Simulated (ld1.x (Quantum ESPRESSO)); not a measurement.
# Ga: generating and testing a TM potential

Do these settings give a usable potential? It is generated, then checked for transferability, scattering, ghosts and hardness.

Program: ld1.x (Quantum ESPRESSO) 7.5. Reference atom: LDA (PZ), scalar-relativistic, spherical and spin-unpolarised. All values are calculated.

### Step 1. The design

The settings as typed:

```json
{
  "element": "gallium (Ga, Z = 31)",
  "type": "norm-conserving Troullier–Martins (Kleinman–Bylander form)",
  "frozen core": "[Ar]",
  "valence charge": "13",
  "reference configuration": "3d10 4s2 4p0 (charge +1)",
  "partial waves": "4s (bound): rc 1.35 bohr; 4p (bound, empty): rc 1.85 bohr; 3d (bound): rc 0.70 bohr; 4f channel at -0.1 Ry: rc 1.95 bohr",
  "local potential": "all-electron potential smoothed inside 0.75 bohr (lloc = -1)",
  "core correction": "not asked for"
}
```

An earlier all-electron run gives the scale for the radii.

All-electron outer shells of the reference configuration (LDA (PZ), scalar-relativistic, ld1.x):

```
shell  level (eV)  outermost node (bohr)  outermost maximum (bohr)
   3s     -155.80                   0.27                      0.56
   3p     -107.03                   0.24                      0.56
   3d      -27.75                      –                      0.53
   4s      -16.66                   0.81                      1.85
   4p       -9.30                   0.87                      2.29
```

### Step 2. The generation run

Contents of Ga.in:

```
 &input
   title='Ga', zed=31., rel=1, dft='PZ', iswitch=3,
   config='[Ar] 3d10 4s2 4p0 4f-2',
   nld=4, rlderiv=2.15, eminld=-4.0, emaxld=5.0, deld=0.02
 /
 &inputp
   pseudotype=2, tm=.true., lloc=-1, rcloc=0.75,
   nlcc=.false.,
   file_pseudopw='Ga.UPF', file_wfcaegen='ae.wfc', file_wfcncgen='nc.wfc', file_beta='beta', file_chi='chi'
 /
4
4S  1  0   2.00   0.00  1.35  1.35  0.0
4P  2  1   0.00   0.00  1.85  1.85  0.0
3D  3  2  10.00   0.00  0.70  0.70  0.0
4F  4  3  -2.00  -0.10  1.95  1.95  0.0
 &test
   configts(1)='3d10 4s2 4p0'
 /
```

The run is started by

```sh
$ ld1.x < Ga.in > Ga.out
```

Output in Ga.out (without the banner and most projector matrices):

```text
     Program LD1 v.7.5
     --------------------------- All-electron run ----------------------------

     Ga
     scalar relativistic calculation

     atomic number is 31.00
     dft =PZ   lsd =0 sic =0 latt =0  beta=0.20 tr2=1.0E-14
     Exchange-correlation= PZ
                           (   1   1   0   0   0   0   0)
     mesh =1205 r(mesh) = 101.09016 a.u. xmin = -7.00 dx = 0.01250
     1 Ry =  13.60569312 eV, c = 137.03599908

     n l     nl                  e(Ry)          e(Ha)          e(eV)
     1 0     1S 1( 2.00)      -751.0919      -375.5460    -10219.1263
     2 0     2S 1( 2.00)       -93.2269       -46.6135     -1268.4170
     2 1     2P 1( 6.00)       -81.3320       -40.6660     -1106.5778
     3 0     3S 1( 2.00)       -11.4511        -5.7255      -155.8001
     3 1     3P 1( 6.00)        -7.8663        -3.9332      -107.0266
     3 2     3D 1(10.00)        -2.0398        -1.0199       -27.7522
     4 0     4S 1( 2.00)        -1.2244        -0.6122       -16.6588
     4 1     4P 1( 0.00)        -0.6839        -0.3420        -9.3052

     final scf error:  5.0E-15 reached in  31 iterations

     Etot =   -3881.803644 Ry,   -1940.901822 Ha,  -52814.629149 eV

     Ekin =    3946.327694 Ry,    1973.163847 Ha,   53692.523565 eV
     Encl =   -9342.533847 Ry,   -4671.266924 Ha, -127111.648517 eV
     Eh   =    1659.225745 Ry,     829.612873 Ha,   22574.916313 eV
     Exc  =    -144.823236 Ry,     -72.411618 Ha,   -1970.420510 eV

     normalization and overlap integrals

     s(1S/1S) =  1.000000  <r> =   0.0487  <r2> =    0.0032  r(max) =   0.0319
     s(2S/2S) =  1.000000  <r> =   0.2182  <r2> =    0.0562  r(max) =   0.1833
     s(2P/2P) =  1.000000  <r> =   0.1909  <r2> =    0.0447  r(max) =   0.1464
     s(3S/3S) =  1.000000  <r> =   0.6531  <r2> =    0.4929  r(max) =   0.5647
     s(3P/3P) =  1.000000  <r> =   0.6800  <r2> =    0.5460  r(max) =   0.5647
     s(3D/3D) =  1.000000  <r> =   0.8081  <r2> =    0.8541  r(max) =   0.5305
     s(4S/4S) =  1.000000  <r> =   2.2037  <r2> =    5.5769  r(max) =   1.8515
     s(4P/4P) =  1.000000  <r> =   2.8130  <r2> =    9.1879  r(max) =   2.2899

     ------------------------ End of All-electron run ------------------------

     --------------------- Generating NC pseudopotential ---------------------

      Generating local potential from pseudized AE potential:
      Matching radius rcloc =   0.7500

      Local pseudo, rcloc= 0.753 Estimated cut-off energy=    43.21 Ry

      Wfc   4S  rcut= 1.338  Using Troullier-Martins method

      Wfc   4P  rcut= 1.852  Using Troullier-Martins method

      Wfc   3D  rcut= 0.698  Using Troullier-Martins method

      Wfc   4F  rcut= 1.946  Using Troullier-Martins method

     ------------------- End of pseudopotential generation -------------------

     [... the all-electron block is printed once more ...]


     Computing logarithmic derivative in   2.13781
     Computing logarithmic derivative in   2.13781
     Computing the partial wave expansion
     R is outside the sphere for l=    0 j= 0.00
     R is outside the sphere for l=    1 j= 0.00
     R is outside the sphere for l=    2 j= 0.00
     R is outside the sphere for l=    3 j= 0.00

     ---------------------- Testing the pseudopotential ----------------------

     Ga
     scalar relativistic calculation

     atomic number is 31.00   valence charge is 13.00
     dft =PZ   lsd =0 sic =0 latt =0  beta=0.20 tr2=1.0E-14
     mesh =1205 r(mesh) = 101.09016 xmin = -7.00 dx = 0.01250

     n l     nl             e AE (Ry)        e PS (Ry)    De AE-PS (Ry)
     3 2     3D   1(10.00)       -2.03975       -2.03967       -0.00008
     1 0     4S   1( 2.00)       -1.22440       -1.22440       -0.00001
     2 1     4P   1( 0.00)       -0.68392       -0.68392       -0.00000

     eps = 6.0E-15  iter =  6

     Etot =   -3881.803644 Ry,   -1940.901822 Ha,  -52814.629149 eV
     Etotps =  -153.935768 Ry,     -76.967884 Ha,   -2094.402816 eV

     Ekin =     245.591592 Ry,     122.795796 Ha,    3341.443832 eV
     Encl =    -459.221613 Ry,    -229.610807 Ha,   -6248.028347 eV
     Ehrt =     137.353730 Ry,      68.676865 Ha,    1868.792702 eV
     Ecxc =     -19.844068 Ry,      -9.922034 Ha,    -269.992295 eV
     Epseu=     -57.815409 Ry,     -28.907704 Ha,    -786.618706 eV

     ---------------------- End of pseudopotential test ----------------------
```

Run time: 2.2 s. Hardware: 1 thread, shared host. This counts the later configuration tests of the new file too.

All-electron and pseudo partial waves u(r) = r·R(r), from the program's wave files:

| r (bohr) | 4s AE | 4s PS |
| --- | --- | --- |
| 0.098 | 0.1353 | 0.0532 |
| 0.195 | 0.1560 | 0.1012 |
| 0.292 | -0.0850 | 0.1410 |
| 0.390 | -0.2778 | 0.1705 |
| 0.488 | -0.3377 | 0.1900 |
| 0.585 | -0.2901 | 0.2030 |
| 0.682 | -0.1793 | 0.2158 |
| 0.780 | -0.0390 | 0.2351 |
| 0.878 | 0.1066 | 0.2675 |
| 0.975 | 0.2424 | 0.3177 |
| 1.072 | 0.3632 | 0.3874 |
| 1.170 | 0.4671 | 0.4708 |
| 1.268 | 0.5523 | 0.5524 |
| 1.365 | 0.6189 | 0.6189 |
| 1.463 | 0.6698 | 0.6698 |
| 1.560 | 0.7057 | 0.7057 |
| 1.658 | 0.7293 | 0.7293 |
| 1.755 | 0.7417 | 0.7417 |
| 1.852 | 0.7450 | 0.7450 |
| 1.950 | 0.7405 | 0.7405 |
| 2.047 | 0.7297 | 0.7297 |
| 2.145 | 0.7137 | 0.7137 |
| 2.242 | 0.6937 | 0.6937 |
| 2.340 | 0.6704 | 0.6704 |
| 2.438 | 0.6446 | 0.6446 |
| 2.535 | 0.6175 | 0.6175 |

### Step 3. Configuration tests

Contents of Ga.test.in:

```
 &input
   title='Ga', zed=31., rel=1, dft='PZ', iswitch=2,
   config='[Ar] 3d10 4s2 4p0 4f-2'
 /
 &test
   file_pseudo='Ga.UPF', nconf=10,
   configts(1)='3d10 4s2 4p0',
   configts(2)='3d10 4s2 4p1',
   configts(3)='3d10 4s1 4p0',
   configts(4)='3d10 4s0 4p0',
   configts(5)='3d10 4s2 4p0.5',
   configts(6)='3d10 4s2 4p1.3',
   configts(7)='3d10 4s1 4p1',
   configts(8)='3d10 4s1 4p2',
   configts(9)='3d10 4s2 4p1', lsdts(9)=1,
   configts(10)='3d10 4s1 4p0', lsdts(10)=1
 /
```

The run is started by

```sh
$ ld1.x < Ga.test.in > Ga.test.out
```

Ga.test.out, the pseudopotential blocks, each with the warnings that came before it:

```text
     ---------------------- Testing the pseudopotential ----------------------

     Ga
     scalar relativistic calculation

     atomic number is 31.00   valence charge is 13.00
     dft =PZ   lsd =0 sic =0 latt =0  beta=0.20 tr2=1.0E-14
     mesh =1205 r(mesh) = 101.09016 xmin = -7.00 dx = 0.01250

     n l     nl             e AE (Ry)        e PS (Ry)    De AE-PS (Ry)
     3 2     3D   1(10.00)       -2.03975       -2.03967       -0.00008
     1 0     4S   1( 2.00)       -1.22440       -1.22440       -0.00001
     2 1     4P   1( 0.00)       -0.68392       -0.68392       -0.00000

     eps = 4.4E-16  iter =  6

     Etot =   -3881.803644 Ry,   -1940.901822 Ha,  -52814.629149 eV
     Etotps =  -153.935767 Ry,     -76.967883 Ha,   -2094.402806 eV

     Ekin =     245.591594 Ry,     122.795797 Ha,    3341.443865 eV
     Encl =    -459.221615 Ry,    -229.610807 Ha,   -6248.028368 eV
     Ehrt =     137.353731 Ry,      68.676865 Ha,    1868.792708 eV
     Ecxc =     -19.844068 Ry,      -9.922034 Ha,    -269.992296 eV
     Epseu=     -57.815409 Ry,     -28.907705 Ha,    -786.618715 eV

     ---------------------- End of pseudopotential test ----------------------

     ---------------------- Testing the pseudopotential ----------------------

     Ga
     [...]
     n l     nl             e AE (Ry)        e PS (Ry)    De AE-PS (Ry)
     3 2     3D   1(10.00)       -1.42594       -1.43002        0.00408
     1 0     4S   1( 2.00)       -0.67431       -0.67443        0.00012
     2 1     4P   1( 1.00)       -0.20125       -0.20121       -0.00003

     eps = 2.6E-15  iter = 19

     Etot =   -3882.236433 Ry,   -1941.118217 Ha,  -52820.517539 eV
     Etotps =  -154.368581 Ry,     -77.184290 Ha,   -2100.291534 eV
     dEtot_ae =      -0.432789 Ry
     dEtot_ps =      -0.432814 Ry,   Delta E=       0.000025 Ry

     [...]
     ---------------------- End of pseudopotential test ----------------------

     ---------------------- Testing the pseudopotential ----------------------

     Ga
     [...]
     n l     nl             e AE (Ry)        e PS (Ry)    De AE-PS (Ry)
     3 2     3D   1(10.00)       -2.92056       -2.91487       -0.00569  !
     1 0     4S   1( 1.00)       -1.94604       -1.94500       -0.00103
     2 1     4P   1( 0.00)       -1.32582       -1.32536       -0.00046

     eps = 2.7E-15  iter = 16

     Etot =   -3880.223214 Ry,   -1940.111607 Ha,  -52793.126303 eV
     Etotps =  -152.355642 Ry,     -76.177821 Ha,   -2072.904104 eV
     dEtot_ae =       1.580430 Ry
     dEtot_ps =       1.580125 Ry,   Delta E=       0.000305 Ry

     [...]
     ---------------------- End of pseudopotential test ----------------------

     Warning: n=2, l=1 expected 0 nodes, found 1
     ---------------------- Testing the pseudopotential ----------------------

     Ga
     [...]
     n l     nl             e AE (Ry)        e PS (Ry)    De AE-PS (Ry)
     3 2     3D   1(10.00)       -3.88394       -3.87181       -0.01213  !
     1 0     4S   1( 0.00)       -2.69787       -2.69499       -0.00288
     2 1     4P   1( 0.00)       -1.99720       -2.18272        0.18552  !

     eps = 4.1E-15  iter =  9

     Etot =   -3877.900648 Ry,   -1938.950324 Ha,  -52761.526175 eV
     Etotps =  -150.034692 Ry,     -75.017346 Ha,   -2041.325983 eV
     dEtot_ae =       3.902997 Ry
     dEtot_ps =       3.901075 Ry,   Delta E=       0.001922 Ry

     [...]
     ---------------------- End of pseudopotential test ----------------------

     ---------------------- Testing the pseudopotential ----------------------

     Ga
     [...]
     n l     nl             e AE (Ry)        e PS (Ry)    De AE-PS (Ry)
     3 2     3D   1(10.00)       -1.71083       -1.71335        0.00252
     1 0     4S   1( 2.00)       -0.93361       -0.93367        0.00007
     2 1     4P   1( 0.50)       -0.42800       -0.42797       -0.00004

     eps = 1.5E-15  iter = 17

     Etot =   -3882.080586 Ry,   -1941.040293 Ha,  -52818.397136 eV
     Etotps =  -154.212734 Ry,     -77.106367 Ha,   -2098.171137 eV
     dEtot_ae =      -0.276942 Ry
     dEtot_ps =      -0.276967 Ry,   Delta E=       0.000025 Ry

     [...]
     ---------------------- End of pseudopotential test ----------------------

     ---------------------- Testing the pseudopotential ----------------------

     Ga
     [...]
     n l     nl             e AE (Ry)        e PS (Ry)    De AE-PS (Ry)
     3 2     3D   1(10.00)       -1.28283       -1.28741        0.00457
     1 0     4S   1( 2.00)       -0.54028       -0.54043        0.00015
     2 1     4P   1( 1.30)       -0.08481       -0.08479       -0.00002

     eps = 7.3E-15  iter = 19

     Etot =   -3882.278890 Ry,   -1941.139445 Ha,  -52821.095197 eV
     Etotps =  -154.411032 Ry,     -77.205516 Ha,   -2100.869115 eV
     dEtot_ae =      -0.475246 Ry
     dEtot_ps =      -0.475265 Ry,   Delta E=       0.000019 Ry

     [...]
     ---------------------- End of pseudopotential test ----------------------

     ---------------------- Testing the pseudopotential ----------------------

     Ga
     [...]
     n l     nl             e AE (Ry)        e PS (Ry)    De AE-PS (Ry)
     3 2     3D   1(10.00)       -2.17235       -2.17443        0.00208
     1 0     4S   1( 1.00)       -1.30483       -1.30436       -0.00048
     2 1     4P   1( 1.00)       -0.74971       -0.74944       -0.00026

     eps = 4.5E-15  iter = 12

     Etot =   -3881.256099 Ry,   -1940.628050 Ha,  -52807.179421 eV
     Etotps =  -153.388299 Ry,     -76.694149 Ha,   -2086.954120 eV
     dEtot_ae =       0.547545 Ry
     dEtot_ps =       0.547468 Ry,   Delta E=       0.000077 Ry

     [...]
     ---------------------- End of pseudopotential test ----------------------

     ---------------------- Testing the pseudopotential ----------------------

     Ga
     [...]
     n l     nl             e AE (Ry)        e PS (Ry)    De AE-PS (Ry)
     3 2     3D   1(10.00)       -1.56301       -1.56865        0.00564  !
     1 0     4S   1( 1.00)       -0.75559       -0.75542       -0.00017
     2 1     4P   1( 2.00)       -0.25722       -0.25712       -0.00011

     eps = 3.8E-15  iter =  9

     Etot =   -3881.750424 Ry,   -1940.875212 Ha,  -52813.905050 eV
     Etotps =  -153.882491 Ry,     -76.941246 Ha,   -2093.677954 eV
     dEtot_ae =       0.053220 Ry
     dEtot_ps =       0.053276 Ry,   Delta E=      -0.000055 Ry

     [...]
     ---------------------- End of pseudopotential test ----------------------

     ---------------------- Testing the pseudopotential ----------------------

     Ga
     [...]
     n l     nl             e AE (Ry)        e PS (Ry)    De AE-PS (Ry)
     3 2     3D   1( 5.00)       -1.42382       -1.42731        0.00349
     1 0     4S   1( 1.00)       -0.68927       -0.68968        0.00042
     2 1     4P   1( 1.00)       -0.21672       -0.21680        0.00007
     3 2     3D   2( 5.00)       -1.41908       -1.42347        0.00439
     1 0     4S   2( 1.00)       -0.65009       -0.64966       -0.00043
     2 1     4P   2( 0.00)       -0.17653       -0.17622       -0.00031

     eps = 9.5E-15  iter = 18

     Etot =   -3882.246271 Ry,   -1941.123136 Ha,  -52820.651397 eV
     Etotps =  -154.378517 Ry,     -77.189258 Ha,   -2100.426722 eV
     dEtot_ae =      -0.442627 Ry
     dEtot_ps =      -0.442750 Ry,   Delta E=       0.000123 Ry

     [...]
     ---------------------- End of pseudopotential test ----------------------

     ---------------------- Testing the pseudopotential ----------------------

     Ga
     [...]
     n l     nl             e AE (Ry)        e PS (Ry)    De AE-PS (Ry)
     3 2     3D   1( 5.00)       -2.92507       -2.91975       -0.00532  !
     1 0     4S   1( 1.00)       -1.98413       -1.98435        0.00022
     2 1     4P   1( 0.00)       -1.36083       -1.36145        0.00061
     3 2     3D   2( 5.00)       -2.90842       -2.90180       -0.00663  !
     1 0     4S   2( 0.00)       -1.88949       -1.88639       -0.00309
     2 1     4P   2( 0.00)       -1.27086       -1.26874       -0.00212

     eps = 1.5E-15  iter = 14

     Etot =   -3880.245818 Ry,   -1940.122909 Ha,  -52793.433843 eV
     Etotps =  -152.379041 Ry,     -76.189521 Ha,   -2073.222472 eV
     dEtot_ae =       1.557826 Ry
     dEtot_ps =       1.556726 Ry,   Delta E=       0.001100 Ry

     [...]
     ---------------------- End of pseudopotential test ----------------------
```

Energies count from the reference configuration 3d10 4s2 4p0; the error is all-electron less pseudo. Spin-polarised rows fill open shells by Hund's rule and count from the unpolarised reference. A star marks tests that logged a warning.

```csv
valence configuration,charge,ΔE all-electron (eV),error AE − PS (meV)
3d10 4s2 4p1,0,-5.888,+0.3
3d10 4s1 4p0,+2,21.503,+4.1
3d10 4s0 4p0 *,+3,53.103,+26
3d10 4s2 4p0.5,+0.5,-3.768,+0.3
3d10 4s2 4p1.3,-0.3,-6.466,+0.3
3d10 4s1 4p1,+1,7.450,+1.0
3d10 4s1 4p2,0,0.724,-0.7
3d10 4s2 4p1 (spin-polarised),0,-6.022,+1.7
3d10 4s1 4p0 (spin-polarised),+2,21.195,+15
```

### Step 4. Logarithmic derivatives

Taken from the files of the generation run. The phase is arctan(r·u′/u) with u = r·R, unwrapped, with energies in Ry. A pole is an energy at which the radial function vanishes at the test radius. The pseudo phase is shifted by a multiple of π to meet the all-electron one at the reference energy. Levels narrower than the energy grid can be missing from the poles. The last column is the largest difference on the grid between −1 and +1 Ry.

| channel | radius (bohr) | reference (Ry) | poles AE | poles PS | window around the reference with phases within 0.05 rad (Ry) | largest difference near zero (rad) |
| --- | --- | --- | --- | --- | --- | --- |
| s | 2.14 | -1.22 | 1.31 | 1.16 | below 2.6 | 0.011 |
| p | 2.14 | -0.68 | 2.70 | 2.62 | the whole range | 0.002 |
| d | 2.14 | -2.04 | -1.93 | -1.93 | the whole range | 0.003 |
| f | 2.14 | -0.10 | none | none | the whole range | 0.000 |

Phases (rad) along the scan:

| E (Ry) | s AE | s PS | p AE | p PS |
| --- | --- | --- | --- | --- |
| -4.00 | 1.236 | 1.234 | 1.286 | 1.294 |
| -3.52 | 1.188 | 1.186 | 1.258 | 1.261 |
| -3.04 | 1.115 | 1.113 | 1.220 | 1.222 |
| -2.56 | 0.993 | 0.989 | 1.168 | 1.169 |
| -2.08 | 0.749 | 0.746 | 1.089 | 1.090 |
| -1.60 | 0.190 | 0.188 | 0.958 | 0.959 |
| -1.12 | -0.650 | -0.650 | 0.707 | 0.707 |
| -0.64 | -1.123 | -1.125 | 0.173 | 0.173 |
| -0.16 | -1.333 | -1.337 | -0.589 | -0.589 |
| 0.32 | -1.445 | -1.453 | -1.056 | -1.058 |
| 0.80 | -1.517 | -1.528 | -1.278 | -1.280 |
| 1.28 | -1.568 | -1.584 | -1.399 | -1.402 |
| 1.76 | -1.609 | -1.633 | -1.476 | -1.480 |
| 2.24 | -1.646 | -1.681 | -1.530 | -1.535 |
| 2.72 | -1.680 | -1.737 | -1.572 | -1.579 |
| 3.20 | -1.715 | -1.815 | -1.608 | -1.618 |
| 3.68 | -1.755 | -1.956 | -1.641 | -1.654 |
| 4.16 | -1.802 | -2.349 | -1.673 | -1.691 |
| 4.64 | -1.865 | -3.647 | -1.707 | -1.732 |

### Step 5. Cutoff and ghost test in a Bessel basis

A separate test, outside the generator: the pseudo-atom's Hamiltonian at the reference potential is diagonalised in spherical Bessel functions j_l(qr) that vanish at 20 bohr, with q² up to the cutoff.

All-electron valence levels (Ry): 4s -1.2244, 4p -0.6839, 3d -2.0398. The lowest levels of each channel (Ry) by cutoff; the last column sums, over occupied levels, occupation times the distance from the level at 400 Ry. A positive value at high cutoff is not a bound level.

| cutoff (Ry) | s #1 | s #2 | p #1 | p #2 | d #1 | f #1 | Σ f·Δε (mRy) |
| --- | --- | --- | --- | --- | --- | --- | --- |
| 8 | -1.2166 | -0.2745 | -0.6807 | -0.1735 | -0.2250 | -0.0473 | 18156.7 |
| 15 | -1.5217 | -0.3397 | -0.6834 | -0.1737 | -0.2456 | -0.0473 | 18529.6 |
| 25 | -6.8267 | -1.1612 | -0.6839 | -0.1738 | -0.2740 | -0.0473 | 17776.7 |
| 40 | -13.1736 | -1.2200 | -0.7108 | -0.6837 | -0.3296 | -0.0473 | 17103.6 |
| 55 | -15.3163 | -1.2217 | -2.3853 | -0.6839 | -0.4011 | -0.0473 | 16385.1 |
| 90 | -16.6221 | -1.2238 | -4.0049 | -0.6839 | -0.6497 | -0.0473 | 13894.5 |
| 120 | -16.9731 | -1.2240 | -4.4090 | -0.6839 | -0.9336 | -0.0473 | 11055.6 |
| 180 | -17.1111 | -1.2243 | -4.5327 | -0.6839 | -1.5525 | -0.0473 | 4865.6 |
| 260 | -17.1156 | -1.2244 | -4.5433 | -0.6839 | -1.9538 | -0.0473 | 852.5 |
| 400 | -17.1163 | -1.2244 | -4.5436 | -0.6839 | -2.0391 | -0.0473 | 0.0 |

The sum stays within 10 mRy only somewhere over 300 Ry and within 1 mRy only somewhere over 300 Ry. The sum leaves out empty levels, which can need more. Ghost test: ghost states, bound below the all-electron valence or empty levels of the same l: s at -232.9 eV, p at -61.8 eV.

### Step 6. What came out

| quantity | value |
| --- | --- |
| cutoffs for 10 and 1 mRy, occupied levels | over 300 Ry and over 300 Ry |
| bound ghosts | s at -232.88 eV, p at -61.82 eV |
| largest test error (AE − PS), unpolarised tests | +26 meV, for 3d10 4s0 4p0 (this test logged a warning) |
| largest phase difference near zero energy, channels read | 0.011 rad |

What this shows: It has a bound ghost (s, p), a state that the atom doesn't have, and that rules the file out. The worst unpolarised test, 3d10 4s0 4p0, is off by 26 meV on 53.1 eV; by total energies transferability rates as fair. That test lies far up in energy; among those under 40 eV, nearer to bonding, the largest error is 4.1 meV. By its cutoff, over 300 Ry for the looser tolerance, it is very hard. The slowest occupied level is 3d: taken alone it needs over 300 Ry to come within 1 mRy, against 80 Ry for 4s. Near zero energy the phases of the channels with partial waves agree within 0.011 rad. These are tests on the free atom; a crystal test is still owed.
